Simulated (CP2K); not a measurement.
# C3H4AlN (SMILES C=C=C=[N][AlH2]): GFN2-xTB

Aim: the vertical electron affinity of C3H4AlN at GFN2-xTB, from 2 runs. 

The results are computed with CP2K 2026.2.

1 further run of the same task is left out (set aside as unsound or not needed).

### 1 The system as given

The species is C3H4AlN (9 atoms), meant as a singlet with charge 0. SMILES: `C=C=C=[N][AlH2]`. The shape comes from GFN2-xTB, which is rough for such elements, and wasn't checked as a minimum.

Bond lengths: C1–C2 1.313 Å, C2–C3 1.271 Å, C3–N4 1.222 Å, N4–Al5 1.771 Å, C1–H6 1.085 Å, C1–H7 1.081 Å, Al5–H8 1.541 Å, Al5–H9 1.540 Å. Angles: C1–C2–C3 163.6°, C2–C3–N4 170.5°, C3–N4–Al5 177.1°, C2–C1–H6 122.6°, C2–C1–H7 121.3°, N4–Al5–H8 121.0°, N4–Al5–H9 120.6°, H6–C1–H7 116.1°, H8–Al5–H9 118.5°.

### 2 Energy and forces at GFN2-xTB

File qs.inp:

```
&GLOBAL
 PROJECT qs
 RUN_TYPE ENERGY_FORCE
 PRINT_LEVEL MEDIUM
&END

&FORCE_EVAL
 METHOD QUICKSTEP
 &DFT
  &QS
   METHOD XTB
   EPS_DEFAULT 1.0E-10
   &XTB
    GFN_TYPE TBLITE
    &TBLITE
     METHOD GFN2
    &END
    CHECK_ATOMIC_CHARGES F
   &END
  &END
  &POISSON
   PERIODIC NONE
   POISSON_SOLVER ANALYTIC
  &END
  &SCF
   SCF_GUESS ATOMIC
   EPS_SCF 1.0E-07
   MAX_SCF 150
   ADDED_MOS 4
   &DIAGONALIZATION
    ALGORITHM STANDARD
   &END
   &MIXING
    METHOD DIRECT_P_MIXING
    ALPHA 0.4
   &END
   &SMEAR ON
    METHOD FERMI_DIRAC
    ELECTRONIC_TEMPERATURE [K] 300
   &END
  &END
  &PRINT
   &MOMENTS
    PERIODIC F
    REFERENCE COM
    MAX_MOMENT 1
   &END
   &MO ON
    ENERGIES T
    OCCUPATION_NUMBERS T
    NDIGITS 6
    &EACH
     QS_SCF 0
    &END
    ADD_LAST NUMERIC
   &END
   &HIRSHFELD OFF
   &END
  &END
 &END
 &SUBSYS
  &CELL
   ABC 19.3 22.2 21.7
   PERIODIC NONE
  &END
  &COORD
   C      1.018600     2.030200    -1.544850
   C      0.597460     1.155950    -0.660130
   C      0.063180     0.147180    -0.101790
   N     -0.388060    -0.738980     0.607960
   Al    -1.040720    -2.077680     1.565520
   H      0.846640     1.913670    -2.609300
   H      1.562520     2.914460    -1.244390
   H     -1.774740    -3.251380     0.889550
   H     -0.884900    -2.093430     3.097430
  &END
  &TOPOLOGY
   &CENTER_COORDINATES
   &END
  &END
 &END
 &PRINT
  &FORCES ON
  &END
 &END
&END
```

Command:

```bash
$ OMP_NUM_THREADS=1 cp2k.psmp -i qs.inp -o qs.out
```

Log:

```text
CP2K| version string:                                       CP2K version 2026.2
[...]
 GLOBAL| Method name                                                        CP2K
[...]
 GLOBAL| Run type                                                   ENERGY_FORCE
[...]
                             - Atoms:                                          9
[...]
                             - Spherical basis functions:                     29
[...]
 Number of electrons:                                                         24
[...]
  *** SCF run converged in    17 steps ***
[...]
  Fermi energy:                                                -0.32842749049289
[...]
 TB_DIPOLE| Moment [Debye]          0.58135022       1.16631853      -0.98200007
 TB_DIPOLE| Derivative [a.u.]       0.00000000       0.00000000       0.00000000
[...]
 ENERGY| Total FORCE_EVAL ( QS ) energy [hartree]            -12.384206751976084
 FORCES| Atomic forces [hartree/bohr]
 FORCES|   Atom     x               y               z               |f|
 FORCES|      1 -1.26326473E-05 -1.29494129E-04 -1.88870599E-06   1.30122559E-04
 FORCES|      2 -2.58319631E-04 -1.49477156E-04 -1.93460013E-04   3.55667300E-04
 FORCES|      3  1.08105347E-04  2.34082401E-04  2.98195386E-06   2.57856993E-04
 FORCES|      4  1.58841457E-04 -1.12978247E-04 -2.74579369E-06   1.94941612E-04
 FORCES|      5 -9.69368971E-05  3.16331874E-05 -4.47562706E-05   1.11357731E-04
 FORCES|      6  1.33232446E-05  2.38275290E-05  1.21566253E-04   1.24593796E-04
 FORCES|      7  7.19003281E-05  9.78086540E-05  4.83754300E-05   1.30676594E-04
 FORCES|      8  1.39102873E-05  1.31683434E-05  3.30040329E-05   3.81597635E-05
 FORCES|      9  1.80851146E-06 -8.57058380E-06  3.69231136E-05   3.79478845E-05
 FORCES| Sum    -1.01051031E-16 -2.41661888E-16 -1.61383493E-16
 FORCES| Total atomic force                                       3.07662820E-16
[...]
```

Run time: 0.42 s. Hardware: 1 thread of Arm Neoverse N1, shared host; peak memory 0.14 GiB.

### 3 The doublet anion, same level

File molecule.inp:

```
&GLOBAL
 PROJECT_NAME molecule
 RUN_TYPE ENERGY_FORCE
 PRINT_LEVEL MEDIUM
&END GLOBAL
&FORCE_EVAL
 METHOD Quickstep
 &DFT
  CHARGE -1
  MULTIPLICITY 2
  UKS T
  &QS
   METHOD XTB
   EPS_DEFAULT 1.0E-10
   &XTB
    GFN_TYPE TBLITE
    &TBLITE
     METHOD GFN2
    &END TBLITE
    CHECK_ATOMIC_CHARGES F
   &END XTB
  &END QS
  &POISSON
   PERIODIC NONE
   POISSON_SOLVER ANALYTIC
  &END POISSON
  &SCF
   SCF_GUESS ATOMIC
   EPS_SCF 1.0E-07
   MAX_SCF 150
   ADDED_MOS 2
   &DIAGONALIZATION
    ALGORITHM STANDARD
   &END DIAGONALIZATION
   &MIXING
    METHOD DIRECT_P_MIXING
    ALPHA 0.4
   &END MIXING
  &END SCF
  &PRINT
   &MOMENTS
    PERIODIC F
    REFERENCE COM
    MAX_MOMENT 1
   &END MOMENTS
   &MO ON
    ENERGIES T
    OCCUPATION_NUMBERS T
    NDIGITS 6
    &EACH
     QS_SCF 0
    &END EACH
    ADD_LAST NUMERIC
   &END MO
   &HIRSHFELD OFF
   &END HIRSHFELD
  &END PRINT
 &END DFT
 &SUBSYS
  &CELL
   ABC 19.3 22.2 21.7
   PERIODIC NONE
  &END CELL
  &COORD
   C      1.018600     2.030200    -1.544850
   C      0.597460     1.155950    -0.660130
   C      0.063180     0.147180    -0.101790
   N     -0.388060    -0.738980     0.607960
   Al    -1.040720    -2.077680     1.565520
   H      0.846640     1.913670    -2.609300
   H      1.562520     2.914460    -1.244390
   H     -1.774740    -3.251380     0.889550
   H     -0.884900    -2.093430     3.097430
  &END COORD
  &TOPOLOGY
   &CENTER_COORDINATES
   &END CENTER_COORDINATES
  &END TOPOLOGY
 &END SUBSYS
 &PRINT
  &FORCES ON
  &END FORCES
 &END PRINT
&END FORCE_EVAL
```

Command:

```bash
$ OMP_NUM_THREADS=1 cp2k.psmp molecule.inp > molecule.out
```

Log:

```text
CP2K| version string:                                       CP2K version 2026.2
[...]
 GLOBAL| Method name                                                        CP2K
[...]
 GLOBAL| Run type                                                   ENERGY_FORCE
[...]
                             - Atoms:                                          9
[...]
                             - Spherical basis functions:                     29
[...]
 Number of electrons:                                                         13
[...]
  *** SCF run converged in    32 steps ***
[...]
  Fermi energy:                                                -0.05418387293749
[...]
 TB_DIPOLE| Moment [Debye]         -0.71089689      -1.41639004       1.13438463
 TB_DIPOLE| Derivative [a.u.]       0.00000000       0.00000000       0.00000000
[...]
 ENERGY| Total FORCE_EVAL ( QS ) energy [hartree]            -12.564494905780297
 FORCES| Atomic forces [hartree/bohr]
 FORCES|   Atom     x               y               z               |f|
 FORCES|      1  1.16504699E-02  2.40523935E-02 -2.40449664E-02   3.59501250E-02
 FORCES|      2 -2.79297486E-02 -5.51506720E-02  4.39453525E-02   7.58476201E-02
 FORCES|      3  4.02886579E-02  7.80876183E-02 -5.56962847E-02   1.04033303E-01
 FORCES|      4 -3.84931620E-02 -7.65302258E-02  5.92509163E-02   1.04159829E-01
 FORCES|      5  1.75341335E-02  3.49146717E-02 -2.54146603E-02   4.66088521E-02
 FORCES|      6  3.35172916E-04  1.61911035E-03 -6.19947675E-03   6.41618042E-03
 FORCES|      7  2.92933065E-03  5.13393901E-03 -7.99522302E-04   5.96469142E-03
 FORCES|      8 -3.97048430E-03 -7.12478803E-03  2.47584831E-03   8.52391782E-03
 FORCES|      9 -2.34437005E-03 -5.00204692E-03  6.48279338E-03   8.51722692E-03
 FORCES| Sum    -1.30104261E-18  2.86229374E-17  3.46944695E-18
 FORCES| Total atomic force                                       2.88617795E-17
[...]
```

It took 0.5 s on 1 thread of Arm Neoverse N1, shared host; peak memory 0.14 GiB.

### 4 Summary of results

At GFN2-xTB:

| quantity | value |
| --- | --- |
| singlet C3H4AlN: total energy | -12.38421 Eh |
| singlet C3H4AlN: dipole moment (from atomic charges alone) | 1.63 D |
| singlet C3H4AlN: HOMO energy | -9.64 eV |
| singlet C3H4AlN: LUMO energy | -8.23 eV |
| singlet C3H4AlN: HOMO–LUMO gap | 1.41 eV |
| singlet C3H4AlN: largest force on an atom | 0.018 eV/Å |
| doublet anion: total energy | -12.56449 Eh |
| doublet anion: HOMO energy (highest over α and β) | -1.66 eV |
| doublet anion: LUMO energy (lowest over α and β) | -1.29 eV |
| doublet anion: largest force on an atom | 5.356 eV/Å |
| vertical electron affinity (to the doublet anion) | 4.906 eV |

In words: At fixed nuclei the extra electron is bound by 4.91 eV (473 kJ/mol). A minimal valence basis can't be trusted even for the sign of an electron affinity. No empirical shift is applied, and without it xTB methods put this difference several eV too high. The dipole (singlet C3H4AlN) comes from point charges on the atoms alone, without atomic dipoles, so it is partial.
